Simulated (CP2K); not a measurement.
# C2H6FIn (SMILES C[CH](F)[InH2]) at PM6

Aim: the vertical singlet–triplet gap of C2H6FIn at PM6, from 2 runs. 

The calculation is run with CP2K 2026.2.

3 further runs of the same task are left out: 1 that didn't finish, 2 set aside as unsound or not needed.

## 1. The system as given

C2H6FIn has 10 atoms, charge 0, and is taken as a singlet. As SMILES, `C[CH](F)[InH2]`. Geometry: relaxed at PBE0-D4/def2-TZVP.

Bond lengths: C1–C2 1.503 Å, C2–F3 1.414 Å, C2–In4 2.197 Å, C1–H5 1.095 Å, C1–H6 1.092 Å, C1–H7 1.094 Å, C2–H8 1.094 Å, In4–H9 1.729 Å, In4–H10 1.726 Å. Some angles: C1–C2–F3 108.7°, C1–C2–In4 116.7°, F3–C2–In4 102.3°, C1–C2–H8 110.5°, F3–C2–H8 105.8°, In4–C2–H8 111.9°, C2–C1–H5 111.0°, C2–C1–H6 111.9°, C2–C1–H7 109.8°, C2–In4–H9 117.1°.

## 2. A single-point energy at PM6

Contents of run.inp:

```
&GLOBAL
   PROJECT run
   RUN_TYPE ENERGY
   PRINT_LEVEL MEDIUM
&END GLOBAL
&FORCE_EVAL
   METHOD Quickstep
   &DFT
      &QS
         METHOD PM6
         EPS_DEFAULT 1.0E-10
         &SE
            &COULOMB
               CUTOFF [angstrom] 50
               RC_RANGE [angstrom] 0
            &END COULOMB
            &EXCHANGE
               CUTOFF [angstrom] 50
               RC_RANGE [angstrom] 0
            &END EXCHANGE
         &END SE
      &END QS
      # isolated system
      &POISSON
         PERIODIC NONE
         POISSON_SOLVER ANALYTIC
      &END POISSON
      &SCF
         SCF_GUESS ATOMIC
         EPS_SCF 1.0E-07
         MAX_SCF 100
         &DIAGONALIZATION
            ALGORITHM STANDARD
         &END DIAGONALIZATION
         &MIXING
            METHOD DIRECT_P_MIXING
            ALPHA 0.4
         &END MIXING
      &END SCF
      &PRINT
         &MOMENTS
            PERIODIC F
            REFERENCE COM
            MAX_MOMENT 1
         &END MOMENTS
         &MO ON
            ENERGIES T
            OCCUPATION_NUMBERS T
            NDIGITS 6
            &EACH
               QS_SCF 0
            &END EACH
            ADD_LAST NUMERIC
         &END MO
         &HIRSHFELD OFF
         &END HIRSHFELD
      &END PRINT
   &END DFT
   &SUBSYS
      &CELL
         ABC 13.7 15.4 13.1
         PERIODIC NONE
      &END CELL
      &COORD
         UNIT bohr
         C     -0.2660734     2.3689607    -1.0869705
         C      1.1977084     0.3401507     0.2592704
         F      1.6444397     1.1283555     2.7737400
         In    -0.7279225    -3.2985170     0.8008659
         H      0.7394498     4.1772396    -1.0232867
         H     -2.1389810     2.6410812    -0.2628609
         H     -0.5138165     1.8506088    -3.0738285
         H      3.0636240     0.1041239    -0.5967755
         H     -3.9304414    -3.2053535     1.4412941
         H      0.9318240    -6.1066500     0.7683626
      &END COORD
      &TOPOLOGY
         &CENTER_COORDINATES
         &END CENTER_COORDINATES
      &END TOPOLOGY
   &END SUBSYS
&END FORCE_EVAL
```

On the command line:

```sh
$ OMP_NUM_THREADS=1 cp2k.psmp -i run.inp -o run.out
```

Log:

```text
CP2K| version string:                                       CP2K version 2026.2
[...]
 GLOBAL| Method name                                                        CP2K
[...]
 GLOBAL| Run type                                                         ENERGY
[...]
                             - Atoms:                                         10
[...]
                             - Spherical basis functions:                     22
[...]
 Number of electrons:                                                         24
[...]
     1 P_Mix/Diag. 0.40E+00    0.0     0.76283443       -25.7654407873 -2.58E+01
[...]
    25 DIIS/Diag.  0.56E-07    0.0     0.00000009       -31.2205822404 -6.39E-14
  *** SCF run converged in    25 steps ***
  Core-core repulsion energy [eV]:                           1415.37720420232858
  Core Hamiltonian energy [eV]:                             -1384.93365661208031
  Two-electron integral energy [eV]:                        -1759.99759031760755
  Electronic energy [eV]:                                   -2264.93245177088420
  Total energy [eV]:                                         -849.55524756855539
  Atomic reference energy [eV]:                               850.36033336390517
  Heat of formation [kcal/mol]:                                18.56572096340377
[...]
 SE_DIPOLE| Moment [Debye]          0.86126585       1.36919464       1.68942840
 SE_DIPOLE| Derivative [a.u.]       0.00000000       0.00000000       0.00000000
 ENERGY| Total FORCE_EVAL ( QS ) energy [hartree]            -31.220582240394364
[...]
```

Wall time 0.22 s (1 thread of Arm Neoverse V2, shared host).

## 3. The triplet

Contents of mol.inp:

```
&GLOBAL
  PROJECT mol
  RUN_TYPE ENERGY
  PRINT_LEVEL MEDIUM
&END GLOBAL

&FORCE_EVAL
  METHOD QS
  &DFT
    CHARGE 0
    MULTIPLICITY 3
    UNRESTRICTED_KOHN_SHAM T
    &QS
      METHOD PM6
      EPS_DEFAULT 1.0E-10
      &SE
        &COULOMB
          CUTOFF [angstrom] 50
          RC_RANGE [angstrom] 0
        &END COULOMB
        &EXCHANGE
          CUTOFF [angstrom] 50
          RC_RANGE [angstrom] 0
        &END EXCHANGE
      &END SE
    &END QS
    ! isolated system
    &POISSON
      PERIODIC NONE
      POISSON_SOLVER ANALYTIC
    &END POISSON
    ! SCF settings
    &SCF
      SCF_GUESS ATOMIC
      EPS_SCF 1.0E-07
      MAX_SCF 40
      &OT ON
        MINIMIZER CG
        PRECONDITIONER FULL_SINGLE_INVERSE
      &END OT
      &OUTER_SCF
        EPS_SCF 1.0E-07
        MAX_SCF 10
      &END OUTER_SCF
    &END SCF
    ! extra output
    &PRINT
      &MOMENTS
        PERIODIC F
        REFERENCE COM
        MAX_MOMENT 1
      &END MOMENTS
      &MO_CUBES
        NLUMO 3
        NHOMO -1
        WRITE_CUBE F
      &END MO_CUBES
      &HIRSHFELD OFF
      &END HIRSHFELD
    &END PRINT
  &END DFT
  &SUBSYS
    ! box in angstrom
    &CELL
      ABC [angstrom] 13.7 15.4 13.1
      PERIODIC NONE
    &END CELL
    &COORD
      UNIT bohr
      C     -0.2660734     2.3689607    -1.0869705
      C      1.1977084     0.3401507     0.2592704
      F      1.6444397     1.1283555     2.7737400
      In    -0.7279225    -3.2985170     0.8008659
      H      0.7394498     4.1772396    -1.0232867
      H     -2.1389810     2.6410812    -0.2628609
      H     -0.5138165     1.8506088    -3.0738285
      H      3.0636240     0.1041239    -0.5967755
      H     -3.9304414    -3.2053535     1.4412941
      H      0.9318240    -6.1066500     0.7683626
    &END COORD
    &TOPOLOGY
      &CENTER_COORDINATES
      &END CENTER_COORDINATES
    &END TOPOLOGY
  &END SUBSYS
&END FORCE_EVAL
```

On the command line:

```sh
$ OMP_NUM_THREADS=1 cp2k.psmp mol.inp > mol.out
```

Log:

```text
CP2K| version string:                                       CP2K version 2026.2
[...]
 GLOBAL| Method name                                                        CP2K
[...]
 GLOBAL| Run type                                                         ENERGY
[...]
                             - Atoms:                                         10
[...]
                             - Spherical basis functions:                     22
[...]
 Number of electrons:                                                         13
[...]
     1 OT CG       0.80E-01    0.0     0.15001683       -27.1958395794 -2.72E+01
[...]
    25 OT CG       0.59E+00    0.0     0.00000010       -31.0623110571 -3.98E-12
  *** SCF run converged in    25 steps ***
  Core-core repulsion energy [eV]:                           1415.37720420232858
  Core Hamiltonian energy [eV]:                             -1380.30174650082199
  Two-electron integral energy [eV]:                        -1760.64785469582853
  Electronic energy [eV]:                                   -2260.62567384873591
  Total energy [eV]:                                         -845.24846964640756
  Atomic reference energy [eV]:                               850.36033336390517
  Heat of formation [kcal/mol]:                               117.88238710730056
[...]
 SE_DIPOLE| Moment [Debye]          1.20928118       1.93093045       1.30517087
 SE_DIPOLE| Derivative [a.u.]       0.00000000       0.00000000       0.00000000
 *** WARNING in qs_scf_post_se.F:140 :: Printing of MO cube files not ***
 *** implemented for Semi-Empirical method.                           ***
 ENERGY| Total FORCE_EVAL ( QS ) energy [hartree]            -31.062311057096565
[...]
```

It took 1.1 s on 1 thread of Arm Neoverse V2, shared host.

## 4. Outcome

At PM6:

| quantity | value |
| --- | --- |
| singlet: total energy | -31.22058 Eh |
| singlet: dipole moment | 2.34 D |
| singlet: HOMO energy | -10.24 eV |
| singlet: heat of formation | 18.6 kcal/mol |
| triplet: total energy | -31.06231 Eh |
| triplet: dipole moment | 2.63 D |
| triplet: heat of formation | 117.9 kcal/mol |
| vertical energy of the triplet above the singlet | 4.307 eV |

At this shape the triplet lies 4.31 eV (99 kcal/mol) above the singlet.
